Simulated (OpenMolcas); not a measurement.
# C2H4FGa (SMILES C=[CH][GaH][F]), step by step, part 2 of 3

OpenMolcas 26.06.

**5. An energy scan at SC-NEVPT2(2,2)/ANO-RCC-VDZP (DKH2, RICD fitting, pt2 variant SC-NEVPT2) (run 4)**

step4.input

```
>>> COPY $CurrDir/step2.RasOrb $Project.RasOrb
>>> ForEach K in (1, 2, 3, 4, 5, 6, 7, 8, 9)

&GATEWAY
 COORD=$CurrDir/point$K.xyz
 BASIS=ANO-RCC-VDZP
 GROUP=NoSym
 RICD

&SEWARD

&RASSCF
 FILEORB=$Project.RasOrb
 SPIN=1
 NACTEL=2 0 0
 INACTIVE=27
 RAS2=2
 ORBLISTING=Nothing

&CASPT2
 SC-NEVPT2
 FROZEN=12
>>> EndDo
```

The run is started by

```console
export MOLCAS_MEM=1860
pymolcas step4.input > step4.log
```

Output:

```text
--- Start Module: gateway ---

                                              &GATEWAY

                       available to each process: 1.9 GB of memory, 1 thread

++    Symmetry information:
      ---------------------

                    Character Table for C1

                             E
                    a        1  x, y, xy, Rz, z, xz, Ry, yz, Rx, I
--

++    Basis set information:
      ----------------------

      Basis set label: C.ANO-RCC...3S2P1D.

      Electronic valence basis set:
      ------------------
      Associated Effective Charge   6.000000 au
      Associated Actual Charge      6.000000 au
      Nuclear Model: Point charge

      Shell  nPrim  nBasis  Cartesian Spherical Contaminant
         s      14       3        X
         p       9       2        X
         d       4       1                 X

      Basis set label: GA.ANO-RCC...5S4P2D.

      Electronic valence basis set:
      ------------------
      Associated Effective Charge  31.000000 au
      Associated Actual Charge     31.000000 au
      Nuclear Model: Point charge

      Shell  nPrim  nBasis  Cartesian Spherical Contaminant
         s      20       5        X
         p      17       4        X
         d      11       2                 X

      Basis set label: F.ANO-RCC...3S2P1D.

      Electronic valence basis set:
      ------------------
      Associated Effective Charge   9.000000 au
      Associated Actual Charge      9.000000 au
      Nuclear Model: Point charge

      Shell  nPrim  nBasis  Cartesian Spherical Contaminant
         s      14       3        X
         p       9       2        X
         d       4       1                 X

      Basis set label: H.ANO-RCC...2S1P.

      Electronic valence basis set:
      ------------------
      Associated Effective Charge   1.000000 au
      Associated Actual Charge      1.000000 au
      Nuclear Model: Point charge

      Shell  nPrim  nBasis  Cartesian Spherical Contaminant
         s       8       2        X
         p       4       1        X
--

++    Molecular structure info:
      -------------------------

                    ************************************************
                    **** Cartesian Coordinates / bohr, angstrom ****
                    ************************************************

     Center  Label                x              y              z                     x              y              z
        1      C1              -1.273371       2.098841       0.078717             -0.673839       1.110659       0.041655
        2      C2               0.955939       0.953856      -0.159200              0.505861       0.504759      -0.084245
        3      GA3              1.218800      -2.692748      -0.050730              0.644961      -1.424941      -0.026845
[... 4 lines of this table left out ...]
        8      H8              -0.876151      -4.727038       0.307562             -0.463639      -2.501441       0.162755

                    ***************************************
                    *    InterNuclear Distances / bohr    *
                    ***************************************

               1 C1            2 C2            3 GA3           4 F4            5 H5            6 H6
    1 C1       0.000000
    2 C2       2.517423        0.000000
    3 GA3      5.402500        3.657675        0.000000
    4 F4       7.910921        5.635246        2.997105        0.000000
    5 H5       2.055303        4.009891        5.669478        8.549223        0.000000
    6 H6       2.055605        4.012087        7.347079        9.639523        3.475855        0.000000
    7 H7       3.942110        2.055063        5.018243        6.050667        5.806397        4.606008
    8 H8       6.841256        5.987235        2.942028        5.000765        6.162790        8.895708

               7 H7            8 H8
    7 H7       0.000000
    8 H8       7.718308        0.000000

                    *******************************************
                    *    InterNuclear Distances / angstrom    *
                    *******************************************

               1 C1            2 C2            3 GA3           4 F4            5 H5            6 H6
    1 C1       0.000000
    2 C2       1.332163        0.000000
    3 GA3      2.858880        1.935558        0.000000
    4 F4       4.186279        2.982044        1.586000        0.000000
    5 H5       1.087619        2.121943        3.000158        4.524054        0.000000
    6 H6       1.087780        2.123105        3.887907        5.101016        1.839344        0.000000
    7 H7       2.086075        1.087492        2.655540        3.201875        3.072613        2.437395
    8 H8       3.620237        3.168308        1.556854        2.646291        3.261208        4.707406

               7 H7            8 H8
    7 H7       0.000000
    8 H8       4.084353        0.000000

                    **************************************
                    *    Valence Bond Angles / degree    *
                    **************************************
                          Atom centers                 Phi
                      2 C2       1 C1       5 H5       122.22
                      2 C2       1 C1       6 H6       122.32
                      5 H5       1 C1       6 H6       115.46
                      1 C1       2 C2       7 H7       118.77
                      4 F4       3 GA3      8 H8       114.70

[... 141 lines left out ...]
                                         RASSCF iterations: Energy and convergence statistics
[... 23 lines left out ...]
      conf/sym  11     Coeff  Weight
[... 24 lines left out ...]
      Final state energy(ies):
[... 95 lines left out ...]
      Spin density orbitals for root   1 are written to the SPDORB.1 file
[... 93 lines left out ...]
      Reference energy:       -2119.8343526347
[... 16 lines left out ...]
      Total energy:           -2120.5565042925
[... 307 lines left out ...]
      Convergence after 12 iterations
[... 16 lines left out ...]
      Natural orbitals and occupation numbers for root  1
[... 23 lines left out ...]
::    RASSCF root number  1 Total energy:  -2119.85611619
[... 104 lines left out ...]
 ###    WARNING: User changed nr of frozen orbitals.                         ###
[... 84 lines left out ...]
      Total energy:           -2120.5807021047
[... 15 lines left out ...]
      Reference weight:           0.83045
[... 313 lines left out ...]
      Note: transformation to natural orbitals
[... 12 lines left out ...]
      *                                                    Final results                                                     *
[... 20 lines left out ...]
      Von Neumann Entropy (Root   1) =  0.09627
[... 149 lines left out ...]
      Imaginary shift                            0.00
[... 40 lines left out ...]
      Reference weight:           0.82799
[... 27 lines left out ...]
::    SC-NEVPT2 Root  1     Total energy:  -2120.57354132
[... 302 lines left out ...]
      printout of CI-coefficients larger than  0.05 for root  1
[... 12 lines left out ...]
++    Final optimization conditions:
[... 46 lines left out ...]
      Dipole Moment (debye):
[... 139 lines left out ...]
 Compute H0 matrices for state    1
[... 29 lines left out ...]
  FINAL SC-NEVPT2 RESULT:
[... 232 lines left out ...]
      Nuclear repulsion energy =  217.38500678
[... 91 lines left out ...]
      energy=   -2119.772607
[... 15 lines left out ...]
      RASSCF energy for state  1                  -2119.77260667
[... 105 lines left out ...]
      Natural orbitals for root   1 are written to the RASORB.1 file
[... 92 lines left out ...]
  FINAL PC-NEVPT2 RESULT:
[... 15 lines left out ...]
      Reference energy:       -2119.7726066690
[... 299 lines left out ...]
                                         RASSCF iterations: Energy and convergence statistics
[... 23 lines left out ...]
      conf/sym  11     Coeff  Weight
[... 24 lines left out ...]
      Final state energy(ies):
[... 96 lines left out ...]
      Spin density orbitals for root   1 are written to the SPDORB.1 file
[... 93 lines left out ...]
      Reference energy:       -2119.7286080086
[... 16 lines left out ...]
      Total energy:           -2120.4467937645
[... 307 lines left out ...]
      Convergence after 23 iterations
[... 16 lines left out ...]
      Natural orbitals and occupation numbers for root  1
[... 23 lines left out ...]
::    RASSCF root number  1 Total energy:  -2119.69873541
[... 105 lines left out ...]
 ###    WARNING: User changed nr of frozen orbitals.                         ###
[... 84 lines left out ...]
      Total energy:           -2120.3905377074
[... 15 lines left out ...]
      Reference weight:           0.83255
[... 313 lines left out ...]
      Note: transformation to natural orbitals
[... 12 lines left out ...]
      *                                                    Final results                                                     *
[... 20 lines left out ...]
      Von Neumann Entropy (Root   1) =  0.96517
[... 149 lines left out ...]
      Imaginary shift                            0.00
[... 40 lines left out ...]
      Reference weight:           0.83683
[... 27 lines left out ...]
::    SC-NEVPT2 Root  1     Total energy:  -2120.36648194
[... 301 lines left out ...]
      printout of CI-coefficients larger than  0.05 for root  1
[... 12 lines left out ...]
++    Final optimization conditions:
[... 46 lines left out ...]
      Dipole Moment (debye):
[... 14 lines left out ...]
++    LoProp analysis:
      ----------------

++    Static properties:
      ------------------

      LoProp Charges per center

                   C1       C2       GA3      F4       H5       H6       H7       H8
      Nuclear      6.0000   6.0000  31.0000   9.0000   1.0000   1.0000   1.0000   1.0000
      Electronic  -6.1582  -6.3287 -30.7213  -9.0013  -0.9026  -0.8977  -0.8946  -1.0956

      Total       -0.1582  -0.3287   0.2787  -0.0013   0.0974   0.1023   0.1054  -0.0956
--

      Natural Bond Order analysis for root number:  1

++    Natural Bond Order analysis
      ---------------------------
      Based on LoProp computed density
      -------------------------------------------------------------------------------------
      Atom A       Atom B       Bond Order
      -------------------------------------------------------------------------------------
      NBO located      0.998 non-bonded electrons on atom C1
      NBO located      0.995 non-bonded electrons on atom C2
      NBO located      0.996 non-bonded electrons on atom GA3
      NBO located      1.004 non-bonded electrons on atom GA3
      NBO located      1.001 non-bonded electrons on atom GA3
      NBO located      0.999 non-bonded electrons on atom GA3
      NBO located      0.999 non-bonded electrons on atom GA3
      NBO located      0.999 non-bonded electrons on atom GA3
      NBO located      1.000 non-bonded electrons on atom GA3
      NBO located      1.000 non-bonded electrons on atom GA3
      NBO located      1.000 non-bonded electrons on atom GA3
      NBO located      1.000 non-bonded electrons on atom GA3
      NBO located      1.000 non-bonded electrons on atom GA3
      NBO located      1.000 non-bonded electrons on atom GA3
      NBO located      1.000 non-bonded electrons on atom GA3
      NBO located      1.000 non-bonded electrons on atom F4
      NBO located      1.000 non-bonded electrons on atom F4
      NBO located      1.010 non-bonded electrons on atom F4
      The remaining   12.194 electrons are to be considered as diffuse
--

--

      Average orbitals are written to the RASORB file
      Natural orbitals for root   1 are written to the RASORB.1 file
      Spin density orbitals for root   1 are written to the SPDORB.1 file

--- Stop Module: rasscf /rc=_RC_ALL_IS_WELL_ ---
--- Module rasscf spent 4 seconds ---

--- Start Module: caspt2 ---

                                              &CASPT2

                       available to each process: 1.9 GB of memory, 1 thread

 ###############################################################################
 ###    WARNING: User changed nr of frozen orbitals.                         ###
 ###############################################################################

++    Wave function specifications:
      -----------------------------

      Number of closed shell electrons          30
      Number of electrons in active shells       2
      Max number of holes in RAS1 space          0
      Max number of electrons in RAS3 space      0
      Number of inactive orbitals               15
      Number of active orbitals                  2
      Number of secondary orbitals              60
      Spin quantum number                      0.0
      State symmetry                             1
      Number of CSFs                             3
      Number of CASSCF root(s) available         1
      NEVPT2 state passed to geometry opt.       1
      A file JOBMIX will be created
      This is a CASSCF or RASSCF reference function
--

++    Orbital specifications:
      -----------------------

      Symmetry species                           1
                                                 a
      Frozen orbitals                           12
      Inactive orbitals                         15
      Active orbitals                            2
      Secondary orbitals                        60
      Deleted orbitals                           0
      Number of basis functions                 89
--

++    NEVPT2 specifications:
      ----------------------

      Type of calculation                        SS-NEVPT2
      Internal contraction for energies          partially and strongly contracted
                                                 (PC-NEVPT2 and SC-NEVPT2)
      Denominator threshold for SC-NEVPT2        1.00E-09
      Fock operator                              state-specific
      0th-order Hamiltonian                      DYALL
      IPEA shift                                 0.00
      Real shift                                 0.00
      Imaginary shift                            0.00
      The input orbitals will be transformed to quasi-canonical
--

--------------------------------------------------------------------------------
 Estimated memory requirements:
  POLY3 :                   250070
  RHS:                      712916
  SIGMA :                   689200
  PRPCTL:                        0
 Available workspace:    232485612

++ NEVPT2 computation for group   1

********************************************************************************
 Multi-State initialization phase begins for group   1
--------------------------------------------------------------------------------
********************************************************************************
 Compute H0 matrices for state    1
--------------------------------------------------------------------------------
--------------------------------------------------------------------------------
 H0 matrices have been computed.

********************************************************************************
  NEVPT2 EQUATION SOLUTION
--------------------------------------------------------------------------------

  Total nr of NEVPT2 parameters:
   Before reduction:      555975
   After  reduction:      546150

 Variance of |WF0>:       3.1808454588
-----------------------------------------------------------------------------------------------------------------------------

  FINAL PC-NEVPT2 RESULT:

      Reference energy:       -2119.6859606022
      E2 (Non-variational):      -0.6760543086
      E2 (Variational):          -0.6760543086
      Total energy:           -2120.3620149108
      Residual norm:              0.0000000000
      Reference weight:           0.83755

      Contributions to the PC-NEVPT2 correlation energy
      Active & Virtual Only:         -0.0000117142
      One Inactive Excited:          -0.0598201215
      Two Inactive Excited:          -0.6162224730

  FINAL SC-NEVPT2 RESULT:

      Reference energy:       -2119.6859606022
      E2 (Non-variational):      -0.6760444700
      E2 (Variational):          -0.6760444700
      Total energy:           -2120.3620050722
      Residual norm:              0.0000000000
      Reference weight:           0.83756

      Contributions to the SC-NEVPT2 correlation energy
      Active & Virtual only:         -0.0000117430
      One Inactive Excited:          -0.0598103171
      Two Inactive Excited:          -0.6162224099

   (Skip denominator check etc. with SC-NEVPT2 wavefunction)

   (Skipping property calculation,
    use PROP keyword to activate)
--

  Total SC-NEVPT2 energies:
::    SC-NEVPT2 Root  1     Total energy:  -2120.36200507

  A NEW JOBIPH FILE NAMED 'JOBMIX' IS PREPARED.
********************************************************************************
--- Stop Module: caspt2 /rc=_RC_ALL_IS_WELL_ ---
--- Module caspt2 spent 1 second ---

>>> END FOREACH

.##################.
.# Happy landing! #.
.##################.

    Timing: Wall=148.65 User=138.32 System=10.14
```

It took 2.5 min on 1 thread of Intel Xeon Platinum 8259CL at 2.50GHz (Skylake/Cascade Lake), shared host; peak memory 0.24 GiB.

The scan, from its lowest point:

```tsv
F4–Ga3 (Å)	energy (kJ/mol)
1.586	63.1
1.763	0.0
1.939	18.4
2.203	97.3
2.556	216.6
2.997	351.2
3.525	499.6
4.230	562.0
5.288	573.8
```

(Part 2 of 3 ends here.)
